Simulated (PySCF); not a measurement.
# C2H5ClGeS2: core binding energies at several levels of theory, part 2 of 3

PySCF 2.14.0. Atoms count from 0.

## 6. Core holes by ΔSCF: PBE, X2C

The job: settings as JSON, then the geometry in Å.

```
{"job": {"kind": "xps", "xc": "PBE"}, "charge": 0, "multiplicity": 1}
Cl     2.988274    -1.627531     0.247142
Ge     1.475285    -0.563008    -0.882172
S      0.984129     1.424711    -0.051014
C     -0.477623     0.812004     0.866984
C     -1.353572    -0.079627     0.011512
S     -0.474944    -1.571877    -0.591954
H      2.014133    -0.486484    -2.313802
H     -1.033155     1.713623     1.168718
H     -0.147433     0.288084     1.776822
H     -1.755450     0.477368    -0.848048
H     -2.198943    -0.461757     0.605446
```

Method: delta-SCF UKS PBE, pcX-2 on the ionised atom, pcseg-1 elsewhere, spin-free X2C.

Log:

```text
ground state, core basis on atom 0 (Cl), 176 functions
  cycle   1  E = -3432.27174528  |g| = 4.46e-01
  cycle   2  E = -3432.15751334  |g| = 7.70e-01
  cycle   3  E = -3432.32715700  |g| = 1.06e-01
  cycle   4  E = -3432.33070566  |g| = 3.67e-02
  cycle   5  E = -3432.33106178  |g| = 1.45e-02
  cycle   6  E = -3432.33111315  |g| = 4.14e-03
  cycle   7  E = -3432.33111636  |g| = 9.63e-04
  cycle   8  E = -3432.33111845  |g| = 1.34e-04
  E(ground) = -3432.33538103 Eh
hole in Cl 1s of atom 0
  cycle   1  E = -3327.29796339  |g| = 5.56e+00
  cycle   2  E = -3327.08392971  |g| = 2.54e+00
  cycle   3  E = -3327.12305020  |g| = 1.56e+00
  cycle   4  E = -3328.48755481  |g| = 3.55e-01
  cycle   5  E = -3328.52472877  |g| = 2.71e-01
  cycle   6  E = -3328.57153961  |g| = 8.06e-02
  cycle   7  E = -3328.57500856  |g| = 2.93e-02
  cycle   8  E = -3328.57553218  |g| = 8.73e-03
  cycle   9  E = -3328.57557906  |g| = 2.86e-03
  cycle  10  E = -3328.57558614  |g| = 1.25e-03
  cycle  11  E = -3328.57558530  |g| = 3.59e-04
  E(ion) = -3328.57988506 Eh   <S^2> = 0.7510   hole on atom = 1.000   binding energy = 2823.331 eV
hole in Cl 2p of atom 0
  cycle   1  E = -3424.31652855  |g| = 1.67e+00
  cycle   2  E = -3423.72401852  |g| = 1.62e+00
  cycle   3  E = -3424.53778030  |g| = 5.79e-01
  cycle   4  E = -3424.75273454  |g| = 2.71e-01
  cycle   5  E = -3424.79636066  |g| = 9.32e-02
  cycle   6  E = -3424.80082958  |g| = 3.42e-02
  cycle   7  E = -3424.80151481  |g| = 1.25e-02
  cycle   8  E = -3424.80160777  |g| = 4.79e-03
  cycle   9  E = -3424.80162303  |g| = 1.94e-03
  cycle  10  E = -3424.80162595  |g| = 2.90e-04
  E(ion) = -3424.80590406 Eh   <S^2> = 0.7518   hole on atom = 1.001   binding energy = 204.888 eV
  2p3/2 = 204.206 eV   2p1/2 = 205.867 eV
ground state, core basis on atom 2 (S), 176 functions
  cycle   1  E = -3432.28091223  |g| = 3.54e-01
  cycle   2  E = -3432.28085270  |g| = 5.14e-02
  cycle   3  E = -3432.28031279  |g| = 6.02e-02
  cycle   4  E = -3432.28117257  |g| = 1.50e-02
  cycle   5  E = -3432.28125148  |g| = 3.47e-03
  cycle   6  E = -3432.28125532  |g| = 8.19e-04
  cycle   7  E = -3432.28125098  |g| = 1.74e-04
  E(ground) = -3432.28596791 Eh
hole in S 1s of atom 2
  cycle   1  E = -3340.17343924  |g| = 5.18e+00
  cycle   2  E = -3337.86370554  |g| = 3.05e+00
  cycle   3  E = -3328.78240115  |g| = 3.38e+00
  cycle   4  E = -3341.31703537  |g| = 3.72e-01
  cycle   5  E = -3341.16055876  |g| = 6.32e-01
  cycle   6  E = -3341.40250221  |g| = 6.99e-02
  cycle   7  E = -3341.40454644  |g| = 4.41e-02
  cycle   8  E = -3341.40582588  |g| = 1.05e-02
  cycle   9  E = -3341.40589825  |g| = 2.12e-03
  cycle  10  E = -3341.40590074  |g| = 7.00e-04
  cycle  11  E = -3341.40589958  |g| = 4.88e-04
  E(ion) = -3341.41055375 Eh   <S^2> = 0.7513   hole on atom = 1.000   binding energy = 2472.846 eV
hole in S 2p of atom 2
  cycle   1  E = -3425.63605350  |g| = 1.54e+00
  cycle   2  E = -3423.21791285  |g| = 2.19e+00
  cycle   3  E = -3425.29500756  |g| = 1.05e+00
  cycle   4  E = -3426.07626223  |g| = 1.32e-01
  cycle   5  E = -3426.06683559  |g| = 1.85e-01
  cycle   6  E = -3426.08619278  |g| = 3.75e-02
  cycle   7  E = -3426.08699486  |g| = 1.11e-02
  cycle   8  E = -3426.08707640  |g| = 2.95e-03
  cycle   9  E = -3426.08708190  |g| = 8.59e-04
  cycle  10  E = -3426.08708164  |g| = 2.26e-04
  E(ion) = -3426.09171086 Eh   <S^2> = 0.7514   hole on atom = 1.001   binding energy = 168.554 eV
  2p3/2 = 168.284 eV   2p1/2 = 169.525 eV
ground state, core basis on atom 3 (C), 165 functions
  cycle   1  E = -3432.14510453  |g| = 7.27e-02
  cycle   2  E = -3432.14494826  |g| = 2.98e-02
  cycle   3  E = -3432.14466408  |g| = 4.35e-02
  cycle   4  E = -3432.14517727  |g| = 3.53e-03
  cycle   5  E = -3432.14518355  |g| = 8.55e-04
  cycle   6  E = -3432.14518055  |g| = 1.30e-04
  E(ground) = -3432.14956991 Eh
hole in C 1s of atom 3
  cycle   1  E = -3420.87566539  |g| = 1.53e+00
  cycle   2  E = -3415.23713471  |g| = 3.19e+00
  cycle   3  E = -3420.29955646  |g| = 1.18e+00
  cycle   4  E = -3421.25862475  |g| = 5.30e-01
  cycle   5  E = -3421.39724441  |g| = 2.91e-01
  cycle   6  E = -3421.44336540  |g| = 1.07e-01
  cycle   7  E = -3421.45053051  |g| = 4.01e-02
  cycle   8  E = -3421.45155907  |g| = 6.79e-03
  cycle   9  E = -3421.45159196  |g| = 2.29e-03
  cycle  10  E = -3421.45159521  |g| = 1.13e-03
  cycle  11  E = -3421.45159582  |g| = 3.01e-04
  E(ion) = -3421.45596680 Eh   <S^2> = 0.7634   hole on atom = 1.000   binding energy = 290.988 eV
```

Wall time 18 s (1 thread of Arm Neoverse V2, shared host); peak memory 0.57 GiB.

The holes in one table. −ε is the ground-state orbital energy:

| hole | stands for | environment | ΔSCF (eV; 2p as the shell's mean) | −ε (eV) | ⟨S²⟩ |
| --- | --- | --- | --- | --- | --- |
| Cl1s on Cl0 | Cl0 | chlorine bonded to Ge | 2823.33 | 2748.2 | 0.751 |
| Cl2p on Cl0 | Cl0 | chlorine bonded to Ge | 204.76 | 189.9 | 0.752 |
| S1s on S2 | S2, S5 | sulfur bonded to C, Ge, in a 5-membered ring | 2472.85 | 2403.4 | 0.751 |
| S2p on S2 | S2, S5 | sulfur bonded to C, Ge, in a 5-membered ring | 168.70 | 155.2 | 0.751 |
| C1s on C3 | C3, C4 | sp3 CH2 bonded to S | 290.99 | 270.8 | 0.763 |

Each hole run stands for the others of its class of like atoms.

With the spin-orbit splitting: Cl0 2p3/2 204.21, 2p1/2 205.87 eV; S2 2p3/2 168.28, 2p1/2 169.53 eV. The table gives each 2p level as the mean over the whole 2p shell (two parts 2p3/2, one part 2p1/2), which differs a little from the single hole in the log.

## 7. Core-electron binding energies: HF, X2C

Settings changed since step 6:

```diff
@@ -1,2 +1,2 @@
-{"job": {"kind": "xps", "xc": "PBE"}, "charge": 0, "multiplicity": 1}
+{"job": {"kind": "xps", "xc": "HF"}, "charge": 0, "multiplicity": 1}
 Cl     2.988274    -1.627531     0.247142
```

Level: delta-SCF UKS HF, pcX-2 on the ionised atom, pcseg-1 elsewhere, spin-free X2C.

Log:

```text
ground state, core basis on atom 0 (Cl), 176 functions
  cycle   1  E = -3428.82781613  |g| = 5.54e-01
  cycle   2  E = -3428.91253665  |g| = 3.25e-01
  cycle   3  E = -3428.94009503  |g| = 5.10e-02
  cycle   4  E = -3428.94167334  |g| = 1.42e-02
  cycle   5  E = -3428.94177968  |g| = 5.04e-03
  cycle   6  E = -3428.94179618  |g| = 1.67e-03
  cycle   7  E = -3428.94179852  |g| = 4.48e-04
  E(ground) = -3428.94179852 Eh
hole in Cl 1s of atom 0
  cycle   1  E = -3323.74200084  |g| = 5.42e+00
  cycle   2  E = -3324.84967779  |g| = 1.16e+00
  cycle   3  E = -3324.97476076  |g| = 1.11e-01
  cycle   4  E = -3324.97743913  |g| = 1.79e-02
  cycle   5  E = -3324.97759608  |g| = 5.22e-03
  cycle   6  E = -3324.97761878  |g| = 1.90e-03
  cycle   7  E = -3324.97762311  |g| = 6.50e-04
  cycle   8  E = -3324.97762384  |g| = 2.63e-04
  E(ion) = -3324.97762384 Eh   <S^2> = 0.7528   hole on atom = 1.000   binding energy = 2829.009 eV
hole in Cl 2p of atom 0
  cycle   1  E = -3420.92357104  |g| = 1.63e+00
  cycle   2  E = -3421.33533791  |g| = 5.74e-01
  cycle   3  E = -3421.38955879  |g| = 3.29e-02
  cycle   4  E = -3421.39022429  |g| = 1.39e-02
  cycle   5  E = -3421.39036734  |g| = 5.60e-03
  cycle   6  E = -3421.39040936  |g| = 2.13e-03
  cycle   7  E = -3421.39041689  |g| = 8.56e-04
  cycle   8  E = -3421.39041843  |g| = 4.23e-04
  E(ion) = -3421.39041843 Eh   <S^2> = 0.7592   hole on atom = 1.001   binding energy = 205.484 eV
  2p3/2 = 204.929 eV   2p1/2 = 206.534 eV
ground state, core basis on atom 2 (S), 176 functions
  cycle   1  E = -3428.89440176  |g| = 9.94e-02
  cycle   2  E = -3428.89465225  |g| = 1.02e-02
  cycle   3  E = -3428.89467047  |g| = 3.74e-03
  cycle   4  E = -3428.89467441  |g| = 1.05e-03
  cycle   5  E = -3428.89467505  |g| = 3.96e-04
  E(ground) = -3428.89467505 Eh
hole in S 1s of atom 2
  cycle   1  E = -3336.63721697  |g| = 5.05e+00
  cycle   2  E = -3337.65955777  |g| = 1.17e+00
  cycle   3  E = -3337.82619397  |g| = 1.56e-01
  cycle   4  E = -3337.83455782  |g| = 3.30e-02
  cycle   5  E = -3337.83509772  |g| = 6.46e-03
  cycle   6  E = -3337.83513836  |g| = 2.99e-03
  cycle   7  E = -3337.83515080  |g| = 1.42e-03
  cycle   8  E = -3337.83515576  |g| = 7.12e-04
  cycle   9  E = -3337.83515714  |g| = 3.48e-04
  E(ion) = -3337.83515714 Eh   <S^2> = 0.7542   hole on atom = 1.000   binding energy = 2477.856 eV
hole in S 2p of atom 2
  cycle   1  E = -3422.24479820  |g| = 1.50e+00
  cycle   2  E = -3422.60388447  |g| = 5.87e-01
  cycle   3  E = -3422.68326654  |g| = 4.17e-02
  cycle   4  E = -3422.68433569  |g| = 1.66e-02
  cycle   5  E = -3422.68452999  |g| = 5.27e-03
  cycle   6  E = -3422.68456384  |g| = 2.24e-03
  cycle   7  E = -3422.68457139  |g| = 8.35e-04
  cycle   8  E = -3422.68457281  |g| = 4.29e-04
  E(ion) = -3422.68457281 Eh   <S^2> = 0.7578   hole on atom = 1.001   binding energy = 168.985 eV
  2p3/2 = 168.608 eV   2p1/2 = 169.793 eV
ground state, core basis on atom 3 (C), 165 functions
  cycle   1  E = -3428.76070493  |g| = 2.91e-02
  cycle   2  E = -3428.76083327  |g| = 6.37e-03
  cycle   3  E = -3428.76084419  |g| = 3.02e-03
  cycle   4  E = -3428.76084716  |g| = 6.27e-04
  cycle   5  E = -3428.76084741  |g| = 1.99e-04
  E(ground) = -3428.76084741 Eh
hole in C 1s of atom 3
  cycle   1  E = -3417.46168402  |g| = 1.50e+00
  cycle   2  E = -3417.74467524  |g| = 9.04e-01
  cycle   3  E = -3418.02882852  |g| = 1.34e-01
  cycle   4  E = -3418.03752733  |g| = 2.76e-02
  cycle   5  E = -3418.03839753  |g| = 1.70e-02
  cycle   6  E = -3418.03897306  |g| = 1.06e-02
  cycle   7  E = -3418.03931504  |g| = 4.72e-03
  cycle   8  E = -3418.03939135  |g| = 1.90e-03
  cycle   9  E = -3418.03940269  |g| = 9.52e-04
  cycle  10  E = -3418.03940570  |g| = 4.76e-04
  E(ion) = -3418.03940570 Eh   <S^2> = 0.8062   hole on atom = 1.000   binding energy = 291.745 eV
```

It took 34 s on 1 thread of Arm Neoverse V2, shared host; peak memory 0.66 GiB.

Binding energies by hole, beside the orbital energy of the ground state; the difference holds orbital relaxation and, for a density functional, its self-interaction error:

| hole | stands for | environment | ΔSCF (eV; 2p as the shell's mean) | −ε (eV) | ⟨S²⟩ |
| --- | --- | --- | --- | --- | --- |
| Cl1s on Cl0 | Cl0 | chlorine bonded to Ge | 2829.01 | 2862.6 | 0.753 |
| Cl2p on Cl0 | Cl0 | chlorine bonded to Ge | 205.46 | 218.2 | 0.759 |
| S1s on S2 | S2, S5 | sulfur bonded to C, Ge, in a 5-membered ring | 2477.86 | 2510.4 | 0.754 |
| S2p on S2 | S2, S5 | sulfur bonded to C, Ge, in a 5-membered ring | 169.00 | 181.0 | 0.758 |
| C1s on C3 | C3, C4 | sp3 CH2 bonded to S | 291.75 | 307.5 | 0.806 |

Each hole run stands for the others of its class of like atoms.

With the spin-orbit splitting: Cl0 2p3/2 204.93, 2p1/2 206.53 eV; S2 2p3/2 168.61, 2p1/2 169.79 eV. The table gives each 2p level as the mean over the whole 2p shell (two parts 2p3/2, one part 2p1/2), which differs a little from the single hole in the log.

## 8. Core-electron binding energies: SCAN, X2C

Settings changed since step 7:

```diff
@@ -1,2 +1,2 @@
-{"job": {"kind": "xps", "xc": "HF"}, "charge": 0, "multiplicity": 1}
+{"job": {"kind": "xps", "basis": "pcX-1"}, "charge": 0, "multiplicity": 1}
 Cl     2.988274    -1.627531     0.247142
```

With the program's defaults for keys left out, this is: delta-SCF UKS SCAN, pcX-1 on the ionised atom, pcseg-1 elsewhere, spin-free X2C.

Log:

```text
ground state, core basis on atom 0 (Cl), 156 functions
  cycle   1  E = -3433.19575917  |g| = 4.34e-01
  cycle   2  E = -3433.11495329  |g| = 6.87e-01
  cycle   3  E = -3433.24798494  |g| = 8.80e-02
  cycle   4  E = -3433.25049575  |g| = 3.31e-02
  cycle   5  E = -3433.25081054  |g| = 1.07e-02
  cycle   6  E = -3433.25083532  |g| = 4.23e-03
  cycle   7  E = -3433.25083775  |g| = 1.07e-03
  cycle   8  E = -3433.25084034  |g| = 1.86e-04
  E(ground) = -3433.40462491 Eh
hole in Cl 1s of atom 0
  cycle   1  E = -3328.05700342  |g| = 5.47e+00
  cycle   2  E = -3328.39239265  |g| = 2.17e+00
  cycle   3  E = -3328.75831076  |g| = 9.49e-01
  cycle   4  E = -3329.16378311  |g| = 4.71e-01
  cycle   5  E = -3329.29933799  |g| = 1.69e-01
  cycle   6  E = -3329.31663178  |g| = 5.51e-02
  cycle   7  E = -3329.31770403  |g| = 3.67e-02
  cycle   8  E = -3329.31861901  |g| = 9.67e-03
  cycle   9  E = -3329.31868129  |g| = 2.84e-03
  cycle  10  E = -3329.31868463  |g| = 1.09e-03
  cycle  11  E = -3329.31868532  |g| = 2.43e-04
  E(ion) = -3329.48185631 Eh   <S^2> = 0.7524   hole on atom = 1.000   binding energy = 2827.883 eV
hole in Cl 2p of atom 0
  cycle   1  E = -3425.19202649  |g| = 1.70e+00
  cycle   2  E = -3425.04107098  |g| = 1.31e+00
  cycle   3  E = -3425.48357652  |g| = 4.98e-01
  cycle   4  E = -3425.64787035  |g| = 1.87e-01
  cycle   5  E = -3425.66932300  |g| = 5.15e-02
  cycle   6  E = -3425.67076210  |g| = 2.11e-02
  cycle   7  E = -3425.67101857  |g| = 8.11e-03
  cycle   8  E = -3425.67106461  |g| = 2.88e-03
  cycle   9  E = -3425.67107049  |g| = 1.12e-03
  cycle  10  E = -3425.67106847  |g| = 2.13e-04
  E(ion) = -3425.83562333 Eh   <S^2> = 0.7522   hole on atom = 1.001   binding energy = 205.963 eV
  2p3/2 = 205.369 eV   2p1/2 = 207.011 eV
ground state, core basis on atom 2 (S), 156 functions
  cycle   1  E = -3433.21556771  |g| = 2.62e-01
  cycle   2  E = -3433.21528665  |g| = 4.52e-02
  cycle   3  E = -3433.21421666  |g| = 7.39e-02
  cycle   4  E = -3433.21594885  |g| = 4.73e-03
  cycle   5  E = -3433.21594993  |g| = 3.01e-03
  cycle   6  E = -3433.21595137  |g| = 4.35e-04
  E(ground) = -3433.36993152 Eh
hole in S 1s of atom 2
  cycle   1  E = -3340.96369538  |g| = 5.08e+00
  cycle   2  E = -3339.41761624  |g| = 2.59e+00
  cycle   3  E = -3332.03365540  |g| = 3.02e+00
  cycle   4  E = -3342.10817835  |g| = 3.81e-01
  cycle   5  E = -3342.04528134  |g| = 5.10e-01
  cycle   6  E = -3342.19422983  |g| = 4.50e-02
  cycle   7  E = -3342.19508865  |g| = 2.83e-02
  cycle   8  E = -3342.19552648  |g| = 1.34e-02
  cycle   9  E = -3342.19563746  |g| = 2.37e-03
  cycle  10  E = -3342.19563821  |g| = 7.55e-04
  cycle  11  E = -3342.19564122  |g| = 3.41e-04
  E(ion) = -3342.34223146 Eh   <S^2> = 0.7515   hole on atom = 1.000   binding energy = 2476.990 eV
hole in S 2p of atom 2
  cycle   1  E = -3426.52162688  |g| = 1.52e+00
  cycle   2  E = -3424.70146656  |g| = 1.86e+00
  cycle   3  E = -3426.21841584  |g| = 1.04e+00
  cycle   4  E = -3426.95590359  |g| = 1.78e-01
  cycle   5  E = -3426.96521356  |g| = 1.43e-01
  cycle   6  E = -3426.97679739  |g| = 3.86e-02
  cycle   7  E = -3426.97760468  |g| = 1.55e-02
  cycle   8  E = -3426.97776390  |g| = 3.60e-03
  cycle   9  E = -3426.97777187  |g| = 1.45e-03
  cycle  10  E = -3426.97777100  |g| = 5.51e-04
  cycle  11  E = -3426.97777214  |g| = 2.43e-04
  E(ion) = -3427.13927297 Eh   <S^2> = 0.7531   hole on atom = 1.001   binding energy = 169.545 eV
  2p3/2 = 169.332 eV   2p1/2 = 170.578 eV
ground state, core basis on atom 3 (C), 144 functions
  cycle   1  E = -3433.07006205  |g| = 5.51e-02
  cycle   2  E = -3433.06852774  |g| = 8.85e-02
  cycle   3  E = -3433.07079853  |g| = 8.70e-03
  cycle   4  E = -3433.07082253  |g| = 4.12e-03
  cycle   5  E = -3433.07082572  |g| = 1.20e-03
  cycle   6  E = -3433.07082825  |g| = 2.28e-04
  E(ground) = -3433.24014132 Eh
hole in C 1s of atom 3
  cycle   1  E = -3421.76273179  |g| = 1.51e+00
  cycle   2  E = -3418.82097289  |g| = 2.53e+00
  cycle   3  E = -3421.67755955  |g| = 9.29e-01
  cycle   4  E = -3422.24154323  |g| = 4.05e-01
  cycle   5  E = -3422.32388769  |g| = 1.82e-01
  cycle   6  E = -3422.34015422  |g| = 6.75e-02
  cycle   7  E = -3422.34326888  |g| = 1.44e-02
  cycle   8  E = -3422.34342260  |g| = 5.01e-03
  cycle   9  E = -3422.34344371  |g| = 2.51e-03
  cycle  10  E = -3422.34345141  |g| = 1.84e-03
  cycle  11  E = -3422.34345510  |g| = 6.30e-04
  cycle  12  E = -3422.34345567  |g| = 2.81e-04
  E(ion) = -3422.51331913 Eh   <S^2> = 0.7768   hole on atom = 1.000   binding energy = 291.892 eV
```

It took 23 s on 1 thread of Arm Neoverse V2, shared host; peak memory 0.46 GiB.

Binding energies by hole, beside the orbital energy of the ground state; the difference holds orbital relaxation and, for a density functional, its self-interaction error:

| hole | stands for | environment | ΔSCF (eV; 2p as the shell's mean) | −ε (eV) | ⟨S²⟩ |
| --- | --- | --- | --- | --- | --- |
| Cl1s on Cl0 | Cl0 | chlorine bonded to Ge | 2827.88 | 2763.5 | 0.752 |
| Cl2p on Cl0 | Cl0 | chlorine bonded to Ge | 205.92 | 193.3 | 0.752 |
| S1s on S2 | S2, S5 | sulfur bonded to C, Ge, in a 5-membered ring | 2476.99 | 2415.3 | 0.751 |
| S2p on S2 | S2, S5 | sulfur bonded to C, Ge, in a 5-membered ring | 169.75 | 158.5 | 0.753 |
| C1s on C3 | C3, C4 | sp3 CH2 bonded to S | 291.89 | 275.3 | 0.777 |

Each hole run stands for the others of its class of like atoms.

With the spin-orbit splitting: Cl0 2p3/2 205.37, 2p1/2 207.01 eV; S2 2p3/2 169.33, 2p1/2 170.58 eV. The table gives each 2p level as the mean over the whole 2p shell (two parts 2p3/2, one part 2p1/2), which differs a little from the single hole in the log.

(Continued in part 3 of 3.)
